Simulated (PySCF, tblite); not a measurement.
# C4H9BrOSi: geometry, infrared bands and NMR shifts

Aim: predict the infrared bands and NMR shifts of C4H9BrOSi (`BrC[SiH2]C1COC1`).

Programs: tblite 0.8.0 and PySCF 2.14.0, with density-fitted response routines of our own. Each step states its level of theory. These are calculated values for one molecule in the gas phase, unless marked as measured. Atoms count from 0, in the outputs and in this text.

**1. Starting geometry**

16 atoms, charge 0, multiplicity 1; geometry from: force field or distance geometry start.

Bonds of the start (Å): Br0–C1 1.94, C1–Si2 1.86, Si2–C3 1.87, C3–C4 1.49, C4–O5 1.38, O5–C6 1.40, C6–C3 1.50, C1–H7 1.10, C1–H8 1.12, Si2–H9 1.46, Si2–H10 1.48, C3–H11 1.11, C4–H12 1.11, C4–H13 1.12, C6–H14 1.09, C6–H15 1.13.

**2. Optimising the geometry with GFN2-xTB**

The job: settings as JSON, then the geometry in Å.

```
{"job": {"kind": "relax", "xc": "GFN2-xTB", "basis": "xTB"}, "charge": 0, "multiplicity": 1}
Br     2.336800     1.688100     0.889000
C      2.381100    -0.104600     0.159800
Si     0.854100    -0.258500    -0.890800
C     -0.554200     0.327100     0.188600
C     -1.828400     0.593100    -0.541200
O     -2.412100    -0.437900     0.174700
C     -1.283600    -0.736100     0.949500
H      3.313200    -0.315200    -0.387500
H      2.219300    -0.793000     1.026100
H      0.647600    -1.603100    -1.409300
H      0.906900     0.703000    -2.020800
H     -0.196300     1.155600     0.830200
H     -2.227500     1.587700    -0.251000
H     -1.766200     0.421700    -1.643700
H     -0.925600    -1.763000     0.887300
H     -1.472700    -0.455900     2.027800
```

Command:

```console
OMP_NUM_THREADS=1 python probes_run.py task.json out
```

This one command runs all jobs of the session in turn.

Standard output:

```text
step      E/eV     max force
  0    -625.10902    3.065
  1    -625.34914    0.862
  2    -625.40645    0.571
  3    -625.46888    0.513
  4    -625.49312    0.358
  5    -625.51163    0.265
  6    -625.52551    0.275
  7    -625.53808    0.315
  8    -625.54803    0.323
  9    -625.55872    0.236
 10    -625.56966    0.248
 11    -625.57965    0.262
 12    -625.58757    0.234
 13    -625.59233    0.156
 14    -625.59510    0.119
 15    -625.59761    0.117
 16    -625.60033    0.145
 17    -625.60296    0.136
 18    -625.60480    0.091
 19    -625.60589    0.080
 20    -625.60679    0.072
 21    -625.60770    0.089
 22    -625.60843    0.073
 23    -625.60887    0.047
 24    -625.60917    0.043
 25    -625.60955    0.058
 26    -625.61003    0.084
 27    -625.61048    0.071
 28    -625.61079    0.039
 29    -625.61105    0.036
 30    -625.61135    0.056
 31    -625.61173    0.078
 32    -625.61208    0.062
 33    -625.61236    0.034
 34    -625.61262    0.041
 35    -625.61293    0.057
 36    -625.61328    0.068
 37    -625.61361    0.051
 38    -625.61390    0.053
 39    -625.61418    0.060
 40    -625.61444    0.049
 41    -625.61461    0.034
 42    -625.61471    0.023
 43    -625.61479    0.027
 44    -625.61490    0.035
 45    -625.61503    0.044
 46    -625.61519    0.036
 47    -625.61534    0.035
 48    -625.61547    0.029
 49    -625.61556    0.026
 50    -625.61564    0.027
 51    -625.61572    0.028
 52    -625.61583    0.037
 53    -625.61596    0.033
 54    -625.61608    0.027
 55    -625.61619    0.027
 56    -625.61632    0.035
 57    -625.61650    0.043
 58    -625.61667    0.034
 59    -625.61678    0.026
 60    -625.61686    0.022
 61    -625.61693    0.025
 62    -625.61701    0.028
 63    -625.61710    0.025
 64    -625.61718    0.023
 65    -625.61725    0.032
 66    -625.61734    0.035
 67    -625.61744    0.027
 68    -625.61754    0.024
 69    -625.61765    0.029
 70    -625.61780    0.049
 71    -625.61802    0.059
 72    -625.61829    0.049
 73    -625.61852    0.038
 74    -625.61869    0.029
 75    -625.61884    0.044
 76    -625.61900    0.049
 77    -625.61915    0.034
 78    -625.61926    0.022
 79    -625.61934    0.022
 80    -625.61941    0.021
 81    -625.61950    0.018
 82    -625.61957    0.019
 83    -625.61962    0.014
 84    -625.61964    0.014
 85    -625.61966    0.013
 86    -625.61968    0.013
 87    -625.61972    0.016
 88    -625.61977    0.020
 89    -625.61982    0.017
 90    -625.61986    0.016
 91    -625.61991    0.016
 92    -625.61995    0.015
 93    -625.61999    0.014
 94    -625.62003    0.012
 95    -625.62005    0.011
 96    -625.62007    0.011
 97    -625.62010    0.012
 98    -625.62013    0.013
 99    -625.62018    0.015
100    -625.62024    0.022
101    -625.62033    0.026
102    -625.62046    0.030
103    -625.62061    0.027
104    -625.62076    0.031
105    -625.62089    0.031
106    -625.62102    0.026
107    -625.62116    0.031
108    -625.62129    0.024
109    -625.62138    0.022
110    -625.62145    0.021
111    -625.62153    0.021
112    -625.62162    0.025
113    -625.62169    0.017
114    -625.62173    0.016
115    -625.62175    0.013
116    -625.62177    0.009
```

Relaxation path: (not every step is listed)

| step | energy from step 0 (eV) | largest force (eV/Å) |
| --- | --- | --- |
| 0 | 0.0000 | 3.0650 |
| 1 | -0.2401 | 0.8623 |
| 2 | -0.2974 | 0.5708 |
| 3 | -0.3599 | 0.5125 |
| 4 | -0.3841 | 0.3577 |
| 5 | -0.4026 | 0.2646 |
| 6 | -0.4165 | 0.2752 |
| 7 | -0.4291 | 0.3151 |
| 8 | -0.4390 | 0.3230 |
| 18 | -0.4958 | 0.0910 |
| 28 | -0.5018 | 0.0387 |
| 38 | -0.5049 | 0.0530 |
| 48 | -0.5064 | 0.0289 |
| 58 | -0.5077 | 0.0337 |
| 68 | -0.5085 | 0.0241 |
| 78 | -0.5102 | 0.0218 |
| 88 | -0.5108 | 0.0201 |
| 98 | -0.5111 | 0.0135 |
| 108 | -0.5123 | 0.0244 |
| 111 | -0.5125 | 0.0208 |
| 112 | -0.5126 | 0.0251 |
| 113 | -0.5127 | 0.0166 |
| 114 | -0.5127 | 0.0162 |
| 115 | -0.5127 | 0.0126 |
| 116 | -0.5127 | 0.0088 |

Close pairs (by a distance rule), those that changed most:

| bond | before (Å) | after (Å) | change (Å) |
| --- | --- | --- | --- |
| C1–Si2 | 1.860 | 1.911 | +0.052 |
| C4–O5 | 1.384 | 1.426 | +0.042 |
| C3–C4 | 1.492 | 1.534 | +0.042 |
| C3–C6 | 1.497 | 1.536 | +0.039 |
| C6–H15 | 1.130 | 1.095 | -0.035 |
| C1–H8 | 1.118 | 1.087 | -0.031 |
| Si2–C3 | 1.869 | 1.895 | +0.027 |
| O5–C6 | 1.401 | 1.426 | +0.025 |

The end geometry stands in the next job.

**3. Vibrational analysis with GFN2-xTB**

The job: settings as JSON, then the geometry in Å.

```
{"job": {"kind": "ir", "xc": "GFN2-xTB", "basis": "xTB"}, "charge": 0, "multiplicity": 1}
Br     2.806183     1.500843     0.964340
C      2.391144    -0.243726     0.195083
Si     0.859072    -0.067780    -0.934206
C     -0.601133     0.463473     0.151278
C     -1.961144     0.476917    -0.557903
O     -2.410434    -0.646268     0.197354
C     -1.237865    -0.640807     1.009114
H      3.277162    -0.551575    -0.351996
H      2.245515    -0.917773     1.035251
H      0.627736    -1.377234    -1.550880
H      1.133143     0.971080    -1.929096
H     -0.395898     1.378744     0.707130
H     -2.576150     1.362913    -0.367447
H     -1.956705     0.268811    -1.631330
H     -0.743192    -1.616933     1.011094
H     -1.465034    -0.351741     2.040803
```

Standard output:

```text
mode    cm-1     km/mol
  1      28.6      3.80
  2      49.8      7.20
  3      75.7      4.24
  4     104.2      0.80
  5     161.8      1.28
  6     270.2      0.54
  7     288.9      3.10
  8     463.4     33.51
  9     530.1     37.95
 10     609.3     30.63
 11     646.8     62.77
 12     670.7     57.23
 13     731.2     22.53
 14     756.5    248.72
 15     764.6    194.28
 16     813.5     22.74
 17     897.9      0.75
 18    1008.9     67.15
 19    1023.9     18.62
 20    1038.7     37.93
 21    1078.0     17.62
 22    1078.7     36.53
 23    1110.1      2.96
 24    1115.1      1.48
 25    1130.3      7.84
 26    1171.9      5.92
 27    1191.9      6.89
 28    1249.9      6.70
 29    1261.3      0.07
 30    1278.1     31.21
 31    1427.6     16.82
 32    1487.4      2.28
 33    1497.8      1.43
 34    2261.8    352.90
 35    2277.1    180.02
 36    2903.5     47.50
 37    2907.9     42.37
 38    2934.4     44.99
 39    2944.2     56.72
 40    2972.7     46.06
 41    3009.5      6.14
 42    3022.3      6.93
```

The strongest bands and the atoms that carry them (share of the mass-weighted mode):

| cm⁻¹ | km/mol | atoms |
| --- | --- | --- |
| 647 | 62.8 | C3 30 %, Si2 18 %, C1 14 % |
| 671 | 57.2 | H9 39 %, H10 15 %, H8 11 %, C1 10 % |
| 756 | 248.7 | H9 34 %, H10 31 %, Si2 18 % |
| 765 | 194.3 | H10 25 %, H9 20 %, Si2 16 %, C1 15 % |
| 1009 | 67.2 | H14 16 %, H11 16 %, H13 15 %, O5 14 % |
| 2262 | 352.9 | H9 93 % |
| 2277 | 180.0 | H10 93 % |
| 2944 | 56.7 | H13 73 %, H12 23 % |

**4. Nuclear shieldings: PBE0/pcSseg-1**

Settings changed since step 3:

```diff
@@ -1,2 +1,2 @@
-{"job": {"kind": "ir", "xc": "GFN2-xTB", "basis": "xTB"}, "charge": 0, "multiplicity": 1}
+{"job": {"kind": "nmr", "xc": "PBE0", "basis": "pcSseg-1"}, "charge": 0, "multiplicity": 1}
 Br     2.806183     1.500843     0.964340
```

With the program's defaults for keys left out, this is: GIAO PBE0/pcSseg-1 NMR shielding, non-relativistic, gas phase.

Standard output:

```text
coarse grid: 61896 points
cycle   1  E = -3095.5919983453  dE = -4.656e-01  |g| = 8.906e-01  |ddm| = 3.611e+00
cycle   2  E = -3095.5256464562  dE =  6.635e-02  |g| = 9.208e-01  |ddm| = 1.162e+00
cycle   3  E = -3095.6559322092  dE = -1.303e-01  |g| = 2.583e-01  |ddm| = 8.685e-01
cycle   4  E = -3095.6667354318  dE = -1.080e-02  |g| = 4.245e-02  |ddm| = 1.565e-01
cycle   5  E = -3095.6669516160  dE = -2.162e-04  |g| = 1.421e-02  |ddm| = 4.004e-02
cycle   6  E = -3095.6669984817  dE = -4.687e-05  |g| = 2.562e-03  |ddm| = 1.452e-02
cycle   7  E = -3095.6669997543  dE = -1.273e-06  |g| = 6.154e-04  |ddm| = 2.784e-03
final grid: 129392 points
cycle   8  E = -3095.6671283040  dE = -2.942e-08  |g| = 7.232e-04  |ddm| = 2.438e-03
cycle   9  E = -3095.6671282031  dE =  1.009e-07  |g| = 9.411e-04  |ddm| = 1.455e-03
cycle  10  E = -3095.6671284232  dE = -2.201e-07  |g| = 1.205e-04  |ddm| = 8.450e-04
cycle  11  E = -3095.6671284257  dE = -2.556e-09  |g| = 9.706e-06  |ddm| = 1.078e-04
cycle  12  E = -3095.6671284257  dE = -6.366e-12  |g| = 4.317e-06  |ddm| = 1.466e-05
converged SCF energy = -3095.6671284257

GIAO shielding tensors (ppm)
atom      isotropic    diamagn.    paramagn.     s11        s22        s33       span
  0 Br    2437.578    3122.493    -684.915   2076.889   2193.598   3042.248    965.359
  1 C      165.734     251.349     -85.615    145.150    153.784    198.267     53.117
  2 Si     380.222     879.428    -499.205    346.874    374.895    418.899     72.025
  3 C      170.061     249.626     -79.565    144.571    172.936    192.676     48.105
  4 C      112.570     247.261    -134.691     85.510     87.854    164.346     78.836
  5 O      320.462     397.027     -76.565    244.506    357.407    359.472    114.965
  6 C      110.848     246.647    -135.798     85.128     86.124    161.293     76.166
  7 H       28.998      28.440       0.558     21.485     27.592     37.918     16.433
  8 H       29.092      30.452      -1.360     23.292     27.121     36.864     13.572
  9 H       27.027      29.408      -2.381     23.305     25.031     32.744      9.439
 10 H       27.523      28.830      -1.307     23.971     26.245     32.353      8.382
 11 H       28.597      31.085      -2.488     23.077     29.978     32.735      9.657
 12 H       26.479      28.989      -2.510     23.410     25.692     30.335      6.925
 13 H       27.151      29.607      -2.457     23.791     26.645     31.015      7.223
 14 H       27.138      30.497      -3.359     23.517     27.672     30.225      6.708
 15 H       26.444      29.638      -3.194     23.154     26.520     29.658      6.504
```

It took 42 s on 1 thread of Arm Neoverse V2, shared host; peak memory 0.81 GiB.

The references, computed at this level on geometries of the same kind, shield at (ppm): 1H TMS 31.72, 13C TMS 186.9, 29Si TMS 349.2, 17O H2O 336.1, 79Br HBr 2622. Their shielding less the atom's gives the shift. The references are single molecules in the gas phase, so shifts against H2O, NH3, PH3, H3PO4 or CFCl3 are not on the usual liquid scales and can be off by tens of ppm. Atoms listed in one row are averaged.

| atoms | environment | σ (ppm) | δ (ppm) | δ scaled to CDCl3 |
| --- | --- | --- | --- | --- |
| C4, C6 | sp3 CH2 bonded to O | 111.7 | 75.2 | 71.5 |
| C1 | sp3 CH2 bonded to Br and Si | 165.7 | 21.2 | 3.9 |
| C3 | sp3 CH bonded to Si | 170.1 | 16.9 | 14.5 |
| H12, H15 | hydrogen on an sp3 CH2 bonded to O | 26.46 | 5.26 | 5.06 |
| H13, H14 | hydrogen on an sp3 CH2 bonded to O | 27.14 | 4.57 | 4.42 |
| H9, H10 | hydrogen on a silicon bonded to 2 C | 27.27 | 4.44 | – |
| H11 | hydrogen on an sp3 CH bonded to Si | 28.60 | 3.12 | 3.05 |
| H7, H8 | hydrogen on an sp3 CH2 bonded to Br and Si | 29.05 | 2.67 | 2.62 |
| Br0 | bromine bonded to C | 2438 | 184 | – |
| Si2 | silicon bonded to 2 C, 2 H | 380.2 | -31.1 | – |
| O5 | ether oxygen | 320.5 | 15.6 | – |

The scaled column applies a straight-line fit of computed shieldings to shifts measured in CDCl3, with any fitted terms for Cl, Br or S neighbours (root-mean-square error 0.16 ppm for H, 1.9 ppm for C).

The run also stored atomic charges by several schemes (e):

| atoms | Mulliken | IAO | Hirshfeld | ESP fit |
| --- | --- | --- | --- | --- |
| Br0 | -0.19 | -0.06 | -0.04 | -0.07 |
| C1 | -0.49 | -0.58 | -0.14 | -0.74 |
| Si2 | 0.71 | 0.76 | 0.33 | 0.59 |
| C3 | -0.66 | -0.42 | -0.13 | -0.46 |
| C4, C6 | 0.15 | -0.03 | 0.01 | 0.36 |
| O5 | -0.51 | -0.42 | -0.18 | -0.51 |

Mayer bond orders: Br0–C1 0.99, C1–Si2 0.84, Si2–C3 0.86, C3–C4 1.02, C4–O5 0.94, O5–C6 0.94, C6–C3 1.02.

Ring of atoms C3, C4, O5, C6: NICS(0) 1.7, NICS(1) 2.4, NICS(1)zz 5.5 ppm (means of both faces).

Orbitals, density, ELF and potential are computed afterwards from the orbital file.

Frontier orbitals at PBE0/pcSseg-1, with the share of their density that lies nearest to each atom:

| orbital | energy (eV) | lies on |
| --- | --- | --- |
| HOMO | -7.16 | O5 54 %; H12, H15 about 9 % each; H13, H14 about 7 % each |
| LUMO | -0.37 | Br0 38 %; C1 24 %; H7, H8, H9 about 8 % each |

ELF in a plane through or near 6 of the atoms.

Ten even steps from '0' (0.00) to '9' (1.00):
```
0000000000000000000000000000
0000000000000000000000000000
0000000000000000000000000000
0000000000000000010000000000
0000000010000000365100000000
0000000588300013575000000000
0000004999800156564111000000
0000003999800045515576300000
0000134799510036258798500000
0001799725853665326476300000
0002999969810685337841000000
0000799657178073366520000000
0000143113134031399940000000
0000000004875310499971000000
0000000018999710299960000000
0000000028999600058610000000
0000000003786200000000000000
0000000000010000000000000000
0000000000000000000000000000
0000000000000000000000000000
```
The map spans 11.8 Å across and 9.5 Å up, centred on the molecule. Atoms in the plane (x, y in Å): Si2 (-0.9, -0.9), O5 (2.4, 0.5), C6 (1.2, 1.2), H7 (-3.3, -0.2), H8 (-2.3, 1.3), H13 (2.0, -1.6).

log10 of the density (e/Å³) in the same plane.

Values, 10 rows by 14 columns:
```
-4.0 -4.0 -4.0 -4.0 -4.0 -4.0 -4.0 -4.0 -4.0 -4.0 -4.0 -4.0 -4.0 -4.0
-4.0 -4.0 -4.0 -4.0 -4.0 -4.0 -4.0 -3.4 -2.9 -3.0 -3.7 -4.0 -4.0 -4.0
-4.0 -4.0 -3.9 -2.9 -2.4 -2.7 -2.9 -1.9 -1.2 -1.5 -2.5 -3.9 -4.0 -4.0
-4.0 -3.9 -2.6 -1.4 -0.4 -1.1 -2.0 -0.7  0.2 -0.4 -1.2 -2.2 -4.0 -4.0
-4.0 -3.2 -1.8 -0.6  0.2 -0.5 -1.3 -0.5  0.3  0.4  0.2 -1.3 -3.4 -4.0
-4.0 -3.0 -1.2  0.3  0.1 -0.1 -0.2 -0.2 -0.4  0.2 -0.2 -1.6 -3.5 -4.0
-4.0 -3.6 -2.2 -1.5 -1.1 -0.4  0.7 -0.8 -0.7  0.2 -0.8 -2.2 -3.6 -4.0
-4.0 -4.0 -3.8 -2.9 -1.8 -0.7 -0.6 -1.6 -1.5 -0.8 -1.5 -2.8 -4.0 -4.0
-4.0 -4.0 -4.0 -3.6 -2.6 -1.9 -1.9 -2.5 -3.0 -2.8 -3.2 -4.0 -4.0 -4.0
-4.0 -4.0 -4.0 -4.0 -3.9 -3.4 -3.4 -3.8 -4.0 -4.0 -4.0 -4.0 -4.0 -4.0
```
The map spans 11.8 Å across and 9.5 Å up, centred on the molecule. Atoms in the plane (x, y in Å): Si2 (-0.9, -0.9), O5 (2.4, 0.5), C6 (1.2, 1.2), H7 (-3.3, -0.2), H8 (-2.3, 1.3), H13 (2.0, -1.6).

On the surface of density 0.002 e/bohr³ the electrostatic potential runs from -1.63 V near O5 to 1.24 V near H8.

**5. Outcome**

| quantity | value |
| --- | --- |
| strongest single infrared mode (GFN2-xTB) | 2262 cm⁻¹, 353 km/mol |
| zero-point energy (GFN2-xTB) | 74.7 kcal/mol |
| 13C shifts against TMS (PBE0/pcSseg-1, means over atoms taken as alike) | 75.2, 21.2, 16.9 ppm |
| 1H shifts against TMS (PBE0/pcSseg-1, means over atoms taken as alike) | 5.26, 4.57, 4.44, 3.12, 2.67 ppm |
| 79Br shifts against HBr (PBE0/pcSseg-1) | 184 ppm |
| 29Si shifts against TMS (PBE0/pcSseg-1) | -31.1 ppm |
| 17O shifts against H2O (PBE0/pcSseg-1) | 15.6 ppm |
| surface potential, least and greatest | -1.63 V and 1.24 V |

What this shows: Relaxing lowered the energy by 0.513 eV in 116 steps; the close pair that moved most is C1–Si2, from 1.860 to 1.911 Å. No mode is imaginary among the 42: a minimum at this level. The strongest single mode, at 2262 cm⁻¹, moves mainly H9. GFN2-xTB is a fitted tight-binding method: band positions and strengths are rough. Its intensities can rank the bands wrongly. C1 stands next to heavy halogen, whose spin-orbit shielding this run leaves out, so the computed shift lies too far downfield, most of all for carbon beside Br or I. The most deshielded carbon is C4, C6 (mean) (sp3 CH2 bonded to O), at 75.2 ppm: pulled downfield by the heteroatom. At PBE0/pcSseg-1: Shielding is most anisotropic at Br0 (span 965 ppm, paramagnetic term -685 ppm). At PBE0/pcSseg-1, counted by nearest atom on the grid, the HOMO lies on O5 54 %; H12, H15 about 9 % each, the LUMO on Br0 38 %; C1 24 %. Spin-orbit coupling is left out, which matters for shieldings and couplings at and beside the heavy atoms.
